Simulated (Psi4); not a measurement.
**[SiNH2F2]− (SMILES N[Si-](F)F) at B3LYP/6-31G(d) (Cartesian functions)**

What is the vertical singlet–triplet gap of [SiNH2F2]− at B3LYP/6-31G* (Cartesian functions)? 

The calculation is run with Psi4 1.11.

### Step 1. The molecule

[SiNH2F2]−: 6 atoms, total charge -1, spin state singlet. As SMILES, `N[Si-](F)F`. The coordinates come from a GFN2-xTB relaxation. This is one conformer, not always the lowest.

Bond lengths: N1–Si2 1.808 Å, Si2–F3 1.705 Å, Si2–F4 1.705 Å, N1–H5 1.013 Å, N1–H6 1.013 Å. Angles: N1–Si2–F3 95.8°, N1–Si2–F4 96.0°, F3–Si2–F4 94.3°, Si2–N1–H5 112.3°, Si2–N1–H6 112.4°, H5–N1–H6 107.5°.

### Step 2. Energy and forces at B3LYP/6-31G(d) (Cartesian functions)

Input file job.json:

```json
{
  "schema_name": "qcschema_input",
  "schema_version": 1,
  "molecule": {
    "schema_name": "qcschema_molecule",
    "schema_version": 2,
    "symbols": ["N", "Si", "F", "F", "H", "H"],
    "geometry": [-0.50363091, 1.5483471, 0.14788997, 1.21819305, -1.29548285, -0.64428322, 1.12640905, -2.56367805, 2.31544363, -1.33573401, -2.95496474, -1.69631266, 0.50518048, 2.71665138, 1.28123431, -1.01041766, 2.54914606, -1.40397202],
    "molecular_charge": -1,
    "molecular_multiplicity": 1,
    "fix_symmetry": "c1",
    "fix_com": true,
    "fix_orientation": true
  },
  "driver": "gradient",
  "model": {
    "method": "b3lyp",
    "basis": "6-31G*"
  },
  "keywords": {
    "reference": "rks",
    "puream": false,
    "e_convergence": 1e-09,
    "d_convergence": 1e-08,
    "scf_type": "pk",
    "dft_radial_points": 99,
    "dft_spherical_points": 590,
    "scf_properties": ["DIPOLE", "LOWDIN_CHARGES", "WIBERG_LOWDIN_INDICES"]
  }
}
```

Launch:

```console
psi4 --qcschema job.json -n 1 --memory 1600MB
```

stdout (excerpt; [...] marks lines left out):

```text
[...]
  Running in c1 symmetry.
[...]
  Nuclear repulsion =  169.429560760765895
[...]
  Multiplicity = 1
[...]
  Nalpha       = 21
  Nbeta        = 21
[...]
    Number of basis functions: 68
[...]
   @RKS iter   1:  -544.88701951623386   -4.43247e-01   1.39944e-02 ADIIS/DIIS
[...]
   @RKS iter  12:  -545.25792617174397   -1.70530e-12   4.26126e-09 DIIS
[...]
    Orbital Energies [Eh]
    ---------------------
    Doubly Occupied:
       1A    -65.925695     2A    -24.414883     3A    -24.413984
       4A    -14.091364     5A     -5.062060     6A     -3.423139
       7A     -3.421599     8A     -3.417240     9A     -0.904000
      10A     -0.885163    11A     -0.627672    12A     -0.289782
      13A     -0.273321    14A     -0.199510    15A     -0.198922
      16A     -0.173644    17A     -0.139675    18A     -0.136104
      19A     -0.128286    20A     -0.064655    21A      0.030608
[...]
  @RKS Final Energy:  -545.25792617174397
   => Energetics <=
    Nuclear Repulsion Energy =            169.4295607607658951
    One-Electron Energy =               -1104.2492130603607166
    Two-Electron Energy =                 429.8349314363042026
    DFT Exchange-Correlation Energy =     -40.2732053084532922
    Empirical Dispersion Energy =           0.0000000000000000
    VV10 Nonlocal Energy =                  0.0000000000000000
    Total Energy =                       -545.2579261717439749
[...]
 Multipole Moments:
 ------------------------------------------------------------------------------------
     Multipole            Electronic (a.u.)      Nuclear  (a.u.)        Total (a.u.)
 ------------------------------------------------------------------------------------
 L = 1.  Multiply by 2.5417464519 to convert [e a0] to [Debye]
 Dipole X            :        -11.6029145           11.1401245           -0.4627900
 Dipole Y            :         53.7408292          -51.7003179            2.0405113
 Dipole Z            :          2.6741943           -2.5352943            0.1389000
 Magnitude           :                                                    2.0969392
[...]
  -Total Gradient:
     Atom            X                  Y                   Z
    ------   -----------------  -----------------  -----------------
       1        0.010177744821    -0.000366660797    -0.005850366910
       2        0.007944370286     0.022217388100    -0.006376001288
       3       -0.005912945631    -0.006323430282     0.005703061483
       4       -0.007582532358    -0.006223596575     0.003438582280
       5       -0.003974659548    -0.004766088939    -0.001740151498
       6       -0.000632610083    -0.004516339726     0.004804419995
[...]
```

The result, in JSON:

```text
{
 "driver": "gradient",
 "model": {
  "method": "b3lyp",
  "basis": "6-31G*"
 },
 "success": true,
 "return_result": [0.010177744821436435, -0.00036666079731786927, -0.0058503669104100625, 0.007944370285810853, 0.022217388100127206, -0.006376001288192032, -0.005912945630565261, -0.006323430282125897, 0.00570306148300645, -0.007582532358002936, -0.006223596574606374, 0.00343858228014024, -0.003974659547818629, -0.0047660889393573574, -0.001740151497792622, -0.000632610083290297, -0.004516339725572707, 0.004804419995361409],
 "properties": {
  "calcinfo_nbasis": 68,
  "calcinfo_nmo": 68,
  "calcinfo_nalpha": 21,
  "calcinfo_nbeta": 21,
  "calcinfo_natom": 6,
  "nuclear_repulsion_energy": 169.4295607607659,
  "return_energy": -545.257926171744,
  "return_gradient": [0.010177744821436435, -0.00036666079731786927, -0.0058503669104100625, 0.007944370285810853, 0.022217388100127206, -0.006376001288192032, -0.005912945630565261, -0.006323430282125897, 0.00570306148300645, -0.007582532358002936, -0.006223596574606374, 0.00343858228014024, -0.003974659547818629, -0.0047660889393573574, -0.001740151497792622, -0.000632610083290297, -0.004516339725572707, 0.004804419995361409],
  "scf_one_electron_energy": -1104.2492130603607,
  "scf_two_electron_energy": 429.8349314363042,
  "scf_xc_energy": -40.27320530845329,
  "scf_dipole_moment": [-0.46279001027151523, 2.0405112828494083, 0.1388999900716903],
  "scf_total_energy": -545.257926171744,
  "scf_total_gradient": [0.010177744821436435, -0.00036666079731786927, -0.0058503669104100625, 0.007944370285810853, 0.022217388100127206, -0.006376001288192032, -0.005912945630565261, -0.006323430282125897, 0.00570306148300645, -0.007582532358002936, -0.006223596574606374, 0.00343858228014024, -0.003974659547818629, -0.0047660889393573574, -0.001740151497792622, -0.000632610083290297, -0.004516339725572707, 0.004804419995361409],
  "scf_iterations": 12
 }
}
```

Wall time 8.4 s (1 thread of Intel Xeon 6975P-C (Granite Rapids), shared host); peak memory 0.81 GiB.

### Step 3. The triplet, same level

Input file run.py:

```python
import psi4

psi4.set_memory(1600000000)
psi4.set_num_threads(1)
psi4.core.set_output_file('output.dat', False)

geom = psi4.geometry("""
-1 3
N     -0.266510     0.819350     0.078260
Si     0.644640    -0.685540    -0.340940
F      0.596070    -1.356640     1.225280
F     -0.706840    -1.563700    -0.897650
H      0.267330     1.437590     0.678000
H     -0.534690     1.348950    -0.742950
symmetry c1
no_reorient
no_com
""")

psi4.set_options({
    'reference': 'uks',
    'puream': False,
    'e_convergence': 1e-09,
    'd_convergence': 1e-08,
    'scf_type': 'pk',
    'dft_radial_points': 99,
    'dft_spherical_points': 590,
    'maxiter': 200,
})

energy_value, wavefunction = psi4.gradient('b3lyp/6-31G*', return_wfn=True)
psi4.oeprop(wavefunction, 'WIBERG_LOWDIN_INDICES', 'QUADRUPOLE', 'MULLIKEN_CHARGES', title='B3LYP')
print('gradient / Eh bohr^-1')
print(energy_value.np.round(6))
print(f'energy = {wavefunction.energy():.10f} Eh')
```

Launch:

```console
python run.py
```

output.dat (excerpt; [...] marks lines left out):

```text
[...]
  Running in c1 symmetry.
[...]
  Nuclear repulsion =  169.429560686689285
[...]
  Multiplicity = 3
[...]
  Nalpha       = 22
  Nbeta        = 20
[...]
    Number of basis functions: 68
[...]
   @UKS iter   1:  -544.75705907480392   -3.13286e-01   1.36594e-02 DIIS/ADIIS
[...]
   @UKS iter  16:  -545.11410473996420   -1.84173e-11   7.26996e-09 DIIS
[...]
   @S^2 Observed:                2.002043015E+00
[...]
  @UKS Final Energy:  -545.11410473996420
   => Energetics <=
    Nuclear Repulsion Energy =            169.4295606866892854
    One-Electron Energy =               -1103.5030458350531717
    Two-Electron Energy =                 429.1941692217394575
    DFT Exchange-Correlation Energy =     -40.2347888133396836
    Empirical Dispersion Energy =           0.0000000000000000
    VV10 Nonlocal Energy =                  0.0000000000000000
    Total Energy =                       -545.1141047399642048
[...]
  -Total Gradient:
     Atom            X                  Y                   Z
    ------   -----------------  -----------------  -----------------
       1       -0.009449967117    -0.006718260013     0.005253376589
       2        0.018442645566    -0.007922251229    -0.007096533055
       3        0.000987404395     0.009927598820     0.009028232787
       4       -0.010698112880     0.009616783123    -0.006194696165
       5       -0.001055064209    -0.003144170414    -0.003277490104
       6        0.001793659214    -0.001740706802     0.002266346846
[...]
 Multipole Moments:
 ------------------------------------------------------------------------------------
     Multipole            Electronic (a.u.)      Nuclear  (a.u.)        Total (a.u.)
 ------------------------------------------------------------------------------------
 L = 1.  Multiply by 2.5417464519 to convert [e a0] to [Debye]
 Dipole X            :        -11.4942335           11.1401245           -0.3541091
 Dipole Y            :         53.8259803          -51.7003179            2.1256624
 Dipole Z            :          2.6216373           -2.5352944            0.0863429
 Magnitude           :                                                    2.1566847
 L = 2.  Multiply by 1.3450342976 to convert [e a0^2] to [Debye ang]
 Quadrupole XX       :        -79.3168048           51.3044245          -28.0123803
 Quadrupole XY       :         19.6657498          -19.2222752            0.4434746
[...]
```

On the terminal:

```text
gradient / Eh bohr^-1
[[-0.00945  -0.006718  0.005253]
 [ 0.018443 -0.007922 -0.007097]
 [ 0.000987  0.009928  0.009028]
 [-0.010698  0.009617 -0.006195]
 [-0.001055 -0.003144 -0.003277]
 [ 0.001794 -0.001741  0.002266]]
energy = -545.1141047400 Eh
```

It took 15 s on 1 thread of Intel Xeon 6975P-C (Granite Rapids), shared host; peak memory 0.81 GiB.

### Step 4. Results

At B3LYP/6-31G* (Cartesian functions):

| quantity | value |
| --- | --- |
| singlet: total energy | -545.25793 Eh |
| singlet: HOMO energy | 0.83 eV |
| singlet: LUMO energy | 6.61 eV |
| singlet: HOMO–LUMO gap (to an unbound level, set by the basis) | 5.78 eV |
| singlet: largest force on an atom | 1.257 eV/Å |
| triplet: total energy | -545.11410 Eh |
| triplet: HOMO energy (highest over α and β) | 4.47 eV |
| triplet: ⟨S²⟩ | 2.002 |
| triplet: largest force on an atom | 1.095 eV/Å |
| vertical energy of the triplet above the singlet | 3.914 eV |

What this shows: At this shape the triplet lies 3.91 eV (90 kcal/mol) above the singlet. For an anion a state so high probably lies above electron detachment. The largest force (singlet) is 1.26 eV/Å: the shape isn't a stationary point for this species at this level. The HOMO (singlet) lies at positive energy, 0.83 eV; only total energies tell whether the electron is bound. Mulliken charges (triplet) run from -0.80 on N1 to +0.27 on H5. The HOMO (triplet) lies at positive energy, 4.47 eV; only total energies tell whether the electron is bound.
